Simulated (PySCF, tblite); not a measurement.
# C4H10Ge2OSi: geometry, infrared bands and NMR shifts

Wanted: the infrared bands and NMR shifts of C4H10Ge2OSi (`CC(=O)C#[C][Ge@H]([SiH3])[GeH3]`), by calculation.

The runs use tblite 0.8.0 and PySCF 2.14.0, with density-fitted response routines of our own; the level of theory stands in each step. All values are computed, except where a source is named. Atoms count from 0, in the outputs and in this text.

## (1) Starting geometry

18 atoms, charge 0, multiplicity 1; geometry from: force field or distance geometry start.

Bonds of the start (Å): C0–C1 1.51, C1–O2 1.26, C1–C3 1.44, C3–C4 1.21, C4–Ge5 1.91, Ge5–Si6 2.29, Ge5–Ge7 2.39, C0–H8 1.12, C0–H9 1.12, C0–H10 1.08, Ge5–H11 1.56, Si6–H12 1.47, Si6–H13 1.47, Si6–H14 1.49, Ge7–H15 1.54, Ge7–H16 1.57, Ge7–H17 1.56.

## (2) Optimising the geometry with GFN2-xTB

Job settings and geometry (Å):

```
{"job": {"kind": "relax", "xc": "GFN2-xTB", "basis": "xTB"}, "charge": 0, "multiplicity": 1}
C      3.805700     0.428600     0.074900
C      2.634200     1.265600     0.541300
O      2.803800     2.248600     1.317600
C      1.342100     0.854900     0.067400
C      0.263600     0.486100    -0.323700
Ge    -1.427600    -0.110000    -0.971400
Si    -3.009200     1.160600     0.092500
Ge    -1.693400    -2.456400    -0.572500
H      3.904600     0.706800    -1.010400
H      3.399800    -0.619300     0.072100
H      4.704800     0.570600     0.653300
H     -1.541300     0.076600    -2.517900
H     -2.488700     2.409800     0.676600
H     -4.014400     1.538400    -0.907300
H     -3.677900     0.365000     1.156100
H     -3.090700    -2.977100    -0.949500
H     -0.545800    -3.145700    -1.388400
H     -1.378300    -2.796800     0.918500
```

Launch:

```bash
$ OMP_NUM_THREADS=1 python probes_run.py task.json out
```

The driver reads the jobs from task.json and runs them one after another.

What it wrote:

```text
step      E/eV     max force
  0    -631.74050    3.845
  1    -631.87797    4.006
  2    -632.01184    1.012
  3    -632.05199    1.067
  4    -632.11632    0.548
  5    -632.14210    0.385
  6    -632.18023    0.518
  7    -632.19266    0.397
  8    -632.20625    0.242
  9    -632.21442    0.278
 10    -632.22058    0.226
 11    -632.22444    0.182
 12    -632.22835    0.172
 13    -632.23255    0.226
 14    -632.23619    0.153
 15    -632.23863    0.116
 16    -632.24038    0.122
 17    -632.24185    0.157
 18    -632.24314    0.120
 19    -632.24413    0.109
 20    -632.24474    0.081
 21    -632.24509    0.047
 22    -632.24536    0.039
 23    -632.24567    0.051
 24    -632.24612    0.064
 25    -632.24665    0.084
 26    -632.24711    0.074
 27    -632.24741    0.038
 28    -632.24762    0.033
 29    -632.24786    0.038
 30    -632.24819    0.059
 31    -632.24860    0.058
 32    -632.24907    0.060
 33    -632.24955    0.052
 34    -632.24996    0.051
 35    -632.25031    0.045
 36    -632.25063    0.041
 37    -632.25095    0.044
 38    -632.25129    0.052
 39    -632.25162    0.048
 40    -632.25191    0.050
 41    -632.25218    0.046
 42    -632.25245    0.045
 43    -632.25273    0.050
 44    -632.25300    0.045
 45    -632.25322    0.033
 46    -632.25337    0.026
 47    -632.25347    0.035
 48    -632.25359    0.041
 49    -632.25376    0.042
 50    -632.25401    0.051
 51    -632.25431    0.053
 52    -632.25454    0.038
 53    -632.25467    0.030
 54    -632.25475    0.028
 55    -632.25484    0.031
 56    -632.25495    0.031
 57    -632.25509    0.031
 58    -632.25527    0.039
 59    -632.25547    0.051
 60    -632.25570    0.054
 61    -632.25591    0.043
 62    -632.25608    0.027
 63    -632.25622    0.029
 64    -632.25633    0.031
 65    -632.25643    0.036
 66    -632.25653    0.030
 67    -632.25662    0.023
 68    -632.25669    0.021
 69    -632.25674    0.016
 70    -632.25677    0.017
 71    -632.25680    0.016
 72    -632.25685    0.023
 73    -632.25694    0.026
 74    -632.25704    0.023
 75    -632.25714    0.016
 76    -632.25721    0.022
 77    -632.25725    0.017
 78    -632.25728    0.015
 79    -632.25734    0.017
 80    -632.25743    0.027
 81    -632.25754    0.029
 82    -632.25763    0.021
 83    -632.25767    0.012
 84    -632.25769    0.009
```

Relaxation path: (not every step is listed)

```csv
step,energy from step 0 (eV),largest force (eV/Å)
0,0.0000,3.8450
1,-0.1375,4.0062
2,-0.2713,1.0118
3,-0.3115,1.0671
4,-0.3758,0.5479
5,-0.4016,0.3847
6,-0.4397,0.5178
7,-0.4522,0.3974
8,-0.4657,0.2415
15,-0.4981,0.1158
22,-0.5049,0.0391
29,-0.5074,0.0383
36,-0.5101,0.0408
43,-0.5122,0.0505
50,-0.5135,0.0514
57,-0.5146,0.0308
64,-0.5158,0.0314
71,-0.5163,0.0162
78,-0.5168,0.0152
79,-0.5168,0.0172
80,-0.5169,0.0269
81,-0.5170,0.0293
82,-0.5171,0.0213
83,-0.5172,0.0121
84,-0.5172,0.0094
```

Close pairs (by a distance rule), those that changed most:

```csv
bond,before (Å),after (Å),change (Å)
Ge5–Si6,2.291,2.362,+0.071
Ge7–H16,1.568,1.502,-0.065
Ge7–H17,1.561,1.502,-0.060
C1–O2,1.264,1.208,-0.056
C0–H8,1.125,1.089,-0.036
Ge5–H11,1.562,1.527,-0.035
C0–H9,1.124,1.089,-0.035
Ge7–H15,1.538,1.503,-0.035
```

The end geometry stands in the next job.

## (3) Vibrational analysis with GFN2-xTB

Job settings and geometry (Å):

```
{"job": {"kind": "ir", "xc": "GFN2-xTB", "basis": "xTB"}, "charge": 0, "multiplicity": 1}
C      3.729208     0.401649     0.007050
C      2.580191     1.181721     0.597240
O      2.707267     2.059602     1.417500
C      1.298912     0.774424     0.084971
C      0.209198     0.454861    -0.335527
Ge    -1.533973    -0.083984    -0.908171
Si    -3.137796     1.326863     0.100393
Ge    -1.515693    -2.467373    -0.587314
H      3.755627     0.558676    -1.070013
H      3.579391    -0.661419     0.186893
H      4.666841     0.725444     0.451309
H     -1.390493     0.122149    -2.413972
H     -2.470314     2.519290     0.615061
H     -4.139754     1.701001    -0.898610
H     -3.799044     0.609885     1.192317
H     -2.806598    -3.137644    -0.966453
H     -0.463665    -3.191491    -1.378371
H     -1.278063    -2.887337     0.835001
```

What it wrote:

```text
mode    cm-1     km/mol
  1      -3.7      6.14
  2       9.3      0.29
  3      26.6      0.02
  4      29.6      1.62
  5      47.4      0.54
  6      61.4      1.09
  7      92.7      0.28
  8     100.8      4.40
  9     129.0      2.31
 10     220.5      4.01
 11     235.3     15.09
 12     269.1     26.24
 13     286.9     10.75
 14     350.3      2.82
 15     360.2     27.86
 16     392.7     14.19
 17     462.8     29.98
 18     466.6     12.70
 19     472.2      5.76
 20     568.9      2.69
 21     591.9      6.74
 22     602.2    557.82
 23     656.9    274.49
 24     767.3    507.83
 25     770.1    206.85
 26     774.0    247.04
 27     796.7    429.92
 28     856.5     13.98
 29     867.6    129.27
 30     869.5    127.71
 31     980.7     30.31
 32     984.8     24.39
 33    1176.7    287.43
 34    1363.7     27.09
 35    1448.4     13.06
 36    1450.3     10.00
 37    1732.4    434.45
 38    1799.7    442.90
 39    1904.5    234.41
 40    2003.5    523.18
 41    2008.9    540.56
 42    2236.5     72.81
 43    2247.2    139.72
 44    2255.4    350.64
 45    2285.2    277.18
 46    3021.7      8.95
 47    3029.6      4.66
 48    3054.7     18.12
```

The strongest bands and the atoms that carry them (share of the mass-weighted mode):

```csv
cm⁻¹,km/mol,atoms
602,557.8,H11 77 %
767,507.8,"H13 41 %, H12 36 %"
797,429.9,"H16 23 %, H15 23 %, H17 23 %"
1732,434.4,"C1 61 %, O2 37 %"
1800,442.9,H11 98 %
2004,523.2,"H15 53 %, H16 45 %"
2009,540.6,"H17 68 %, H16 20 %, H15 10 %"
2255,350.6,"H13 67 %, H14 29 %"
```

## (4) Shielding tensors: PBE0/pcSseg-1

Same as in step 3 but for these lines:

```diff
@@ -1,2 +1,2 @@
-{"job": {"kind": "ir", "xc": "GFN2-xTB", "basis": "xTB"}, "charge": 0, "multiplicity": 1}
+{"job": {"kind": "nmr", "xc": "PBE0", "basis": "pcSseg-1"}, "charge": 0, "multiplicity": 1}
 C      3.729208     0.401649     0.007050
```

Method: GIAO PBE0/pcSseg-1 NMR shielding, non-relativistic, gas phase.

What it wrote:

```text
coarse grid: 71864 points
cycle   1  E = -4675.4947160479  dE = -4.762e-01  |g| = 1.421e+00  |ddm| = 4.392e+00
cycle   2  E = -4675.0397964739  dE =  4.549e-01  |g| = 2.022e+00  |ddm| = 3.610e+00
cycle   3  E = -4675.6405756278  dE = -6.008e-01  |g| = 5.752e-01  |ddm| = 3.085e+00
cycle   4  E = -4675.7018056376  dE = -6.123e-02  |g| = 1.002e-01  |ddm| = 5.943e-01
cycle   5  E = -4675.7030609809  dE = -1.255e-03  |g| = 3.027e-02  |ddm| = 1.176e-01
cycle   6  E = -4675.7031878872  dE = -1.269e-04  |g| = 2.017e-02  |ddm| = 3.757e-02
cycle   7  E = -4675.7032864714  dE = -9.858e-05  |g| = 4.414e-03  |ddm| = 1.696e-02
cycle   8  E = -4675.7032909149  dE = -4.443e-06  |g| = 1.034e-03  |ddm| = 4.962e-03
final grid: 147768 points
cycle   9  E = -4675.7032830606  dE =  4.890e-07  |g| = 1.954e-03  |ddm| = 3.628e-03
cycle  10  E = -4675.7032804818  dE =  2.579e-06  |g| = 4.080e-03  |ddm| = 6.023e-03
cycle  11  E = -4675.7032837940  dE = -3.312e-06  |g| = 3.034e-04  |ddm| = 4.147e-03
cycle  12  E = -4675.7032838116  dE = -1.758e-08  |g| = 6.202e-05  |ddm| = 2.567e-04
cycle  13  E = -4675.7032838125  dE = -8.740e-10  |g| = 1.609e-05  |ddm| = 5.250e-05
converged SCF energy = -4675.7032838125

GIAO shielding tensors (ppm)
atom      isotropic    diamagn.    paramagn.     s11        s22        s33       span
  0 C      150.526     254.503    -103.976    126.256    132.654    192.669     66.412
  1 C       -0.274     247.601    -247.875   -101.861      0.020    101.018    202.879
  2 O     -369.973     398.087    -768.060   -986.865   -473.326    350.272   1337.137
  3 C       74.037     269.493    -195.457    -31.078    -16.011    269.199    300.278
  4 C       86.307     275.744    -189.436      6.234     27.130    225.558    219.324
  5 Ge    1645.302    2758.246   -1112.943   1581.380   1652.780   1701.747    120.367
  6 Si     450.417     879.564    -429.146    431.102    452.190    467.960     36.858
  7 Ge    1659.185    2754.790   -1095.606   1607.571   1646.063   1723.921    116.350
  8 H       29.303      29.836      -0.533     26.210     29.608     32.092      5.882
  9 H       29.302      31.384      -2.083     25.947     30.355     31.603      5.656
 10 H       29.644      27.622       2.021     26.407     27.331     35.192      8.786
 11 H       27.193      29.805      -2.612     21.001     21.671     38.908     17.907
 12 H       27.724      28.146      -0.423     23.262     26.198     33.712     10.450
 13 H       27.901      27.762       0.139     23.864     25.442     34.397     10.533
 14 H       27.909      28.134      -0.225     23.601     26.469     33.656     10.056
 15 H       28.350      28.632      -0.282     21.248     22.710     41.092     19.844
 16 H       28.103      29.094      -0.991     21.091     22.717     40.500     19.409
 17 H       28.270      29.407      -1.136     21.596     22.997     40.217     18.621
```

Wall time 2.4 min (1 thread of Arm Neoverse N1, shared host); peak memory 1.1 GiB.

Shifts follow as δ = σ(reference) − σ, with reference shieldings (ppm) from runs at the same level and on the same kind of geometry: ¹H TMS 31.72, ¹³C TMS 186.9, ²⁹Si TMS 349.2, ¹⁷O H2O 336.1, ⁷³Ge GeMe4 1331. The references are single molecules in the gas phase, so shifts against H2O, NH3, PH3, H3PO4 or CFCl3 are not on the usual liquid scales and can be off by tens of ppm. Atoms listed in one row are averaged.

```csv
atoms,environment,σ (ppm),δ (ppm)
C1,carbonyl carbon of an ynone,-0.3,187.2
C3,alkyne carbon,74.0,112.9
C4,alkyne carbon,86.3,100.6
C0,methyl carbon α to a carbonyl,150.5,36.4
H11,"hydrogen on a germanium bonded to C, Ge, Si",27.19,4.52
"H12, H13, H14",hydrogen on a silicon bonded to Ge,27.84,3.87
"H15, H16, H17",hydrogen on a germanium bonded to Ge,28.24,3.48
"H8, H9, H10",hydrogen on a methyl carbon α to a carbonyl,29.42,2.30
O2,ketone oxygen,-370.0,706.1
Ge5,"germanium bonded to C, Ge, Si, H",1645,-314
Ge7,"germanium bonded to Ge, 3 H",1659,-328
Si6,"silicon bonded to Ge, 3 H",450.4,-101.3
```

The run also stored atomic charges by several schemes (e):

```csv
atoms,Mulliken,IAO,Hirshfeld,ESP fit
C0,-0.28,-0.47,-0.12,-0.68
C1,0.15,0.38,0.17,0.85
O2,-0.33,-0.39,-0.23,-0.51
C3,-0.10,-0.09,-0.05,-0.34
C4,-0.28,-0.25,-0.14,-0.08
Ge5,0.00,0.26,0.21,0.15
Si6,0.43,0.35,0.24,0.29
Ge7,0.06,0.23,0.21,0.11
```

Mayer bond orders: C0–C1 1.03, C1–O2 1.99, C1–C3 0.94, C3–C4 2.70, C4–Ge5 0.74, Ge5–Si6 0.86, Ge5–Ge7 0.90.

Orbitals, density, ELF and potential are computed afterwards from the orbital file.

Frontier orbitals at PBE0/pcSseg-1, with the share of their density that lies nearest to each atom:

```csv
orbital,energy (eV),lies on
HOMO,-7.68,"O2 63 %; C3 10 %; C0, C4 about 6 % each"
LUMO,-1.77,"C1, C4 about 24 % each; O2 22 %; C3 11 %"
```

ELF in a plane through or near 9 of the atoms.

Ten even steps from '0' (0.00) to '9' (1.00):
```
0000000000000000000000000000
0000000000000000000000000000
0000000000000000021000000000
0000000000000003999200000000
0000000000000008999611000000
0000002343000005999534200000
0000004563013200372826300000
0000001375457630262714200000
0003951512828773488322000000
0009996786638284127510000000
0007992250477663125200000000
0000338991044314786200000000
0000019993000004312432000000
0000006981000013272899400000
0000000000000288322999800000
0000000000000599944999400000
0000000000000299931575000000
0000000000000025300000000000
0000000000000000000000000000
0000000000000000000000000000
```
The map spans 14.7 Å across and 11.7 Å up, centred on the molecule. Atoms in the plane (x, y in Å): C0 (-3.8, -0.2), C1 (-2.8, 0.9), C3 (-1.4, 0.6), Si6 (2.9, 1.8), Ge7 (1.9, -2.2), H9 (-3.5, -1.1), H10 (-4.8, 0.1), H12 (2.0, 3.0), H15 (3.3, -2.8).

log10 of the density (e/Å³) in the same plane.

Ten even steps from '0' (-4.0) to '9' (2.6):
```
0000000000000000000000000000
0000000000000000000000000000
0000000000000001222211000000
0000000000000012343322100000
0000002232100123455433210000
0000023444322223465544321000
0000134555433333456855421000
0001234565555444456754321000
0012445566666654555544321000
0023566666676665555443210000
0023566654455555555432100000
0012345654344444555432100000
0001234553223335565433210000
0000123332112345696554210000
0000011110012345665654310000
0000000000001345554544210000
0000000000001234443332100000
0000000000000123322221000000
0000000000000011111000000000
0000000000000000000000000000
```
The map spans 14.7 Å across and 11.7 Å up, centred on the molecule. Atoms in the plane (x, y in Å): C0 (-3.8, -0.2), C1 (-2.8, 0.9), C3 (-1.4, 0.6), Si6 (2.9, 1.8), Ge7 (1.9, -2.2), H9 (-3.5, -1.1), H10 (-4.8, 0.1), H12 (2.0, 3.0), H15 (3.3, -2.8).

On the surface of density 0.002 e/bohr³ the electrostatic potential runs from -1.66 V near O2 to 1.40 V near Ge5.

## (5) What came out

| quantity | value |
| --- | --- |
| strongest single infrared mode (GFN2-xTB) | 602 cm⁻¹, 558 km/mol |
| zero-point energy (GFN2-xTB) | 67.4 kcal/mol |
| ¹³C shifts against TMS (PBE0/pcSseg-1) | 187.2, 112.9, 100.6, 36.4 ppm |
| ¹H shifts against TMS (PBE0/pcSseg-1, means over atoms taken as alike) | 4.52, 3.87, 3.48, 2.30 ppm |
| ¹⁷O shifts against H2O (PBE0/pcSseg-1) | 706.1 ppm |
| ⁷³Ge shifts against GeMe4 (PBE0/pcSseg-1) | -314, -328 ppm |
| ²⁹Si shifts against TMS (PBE0/pcSseg-1) | -101.3 ppm |
| surface potential, least and greatest | -1.66 V and 1.40 V |

What this shows: Over 84 steps the energy fell by 0.517 eV; of the close pairs, Ge5–Si6 changed most, 2.291 to 2.362 Å. The lowest mode is slightly imaginary (4i cm⁻¹), a soft motion within the noise of the Hessian, so the minimum is not strictly shown. The strongest single mode, at 602 cm⁻¹, moves mainly H11. Unscaled tight-binding wavenumbers are off by several per cent, some by more. Its intensities can rank the bands wrongly. At PBE0/pcSseg-1: Shielding is most anisotropic at O2 (span 1337 ppm, paramagnetic term -768 ppm). By nearest atom (PBE0/pcSseg-1), the HOMO sits on O2 63 %; C3 10 % and the LUMO on C1, C4 about 24 % each; O2 22 %. Spin-orbit coupling is left out, which matters for shieldings and couplings at and beside the heavy atoms.
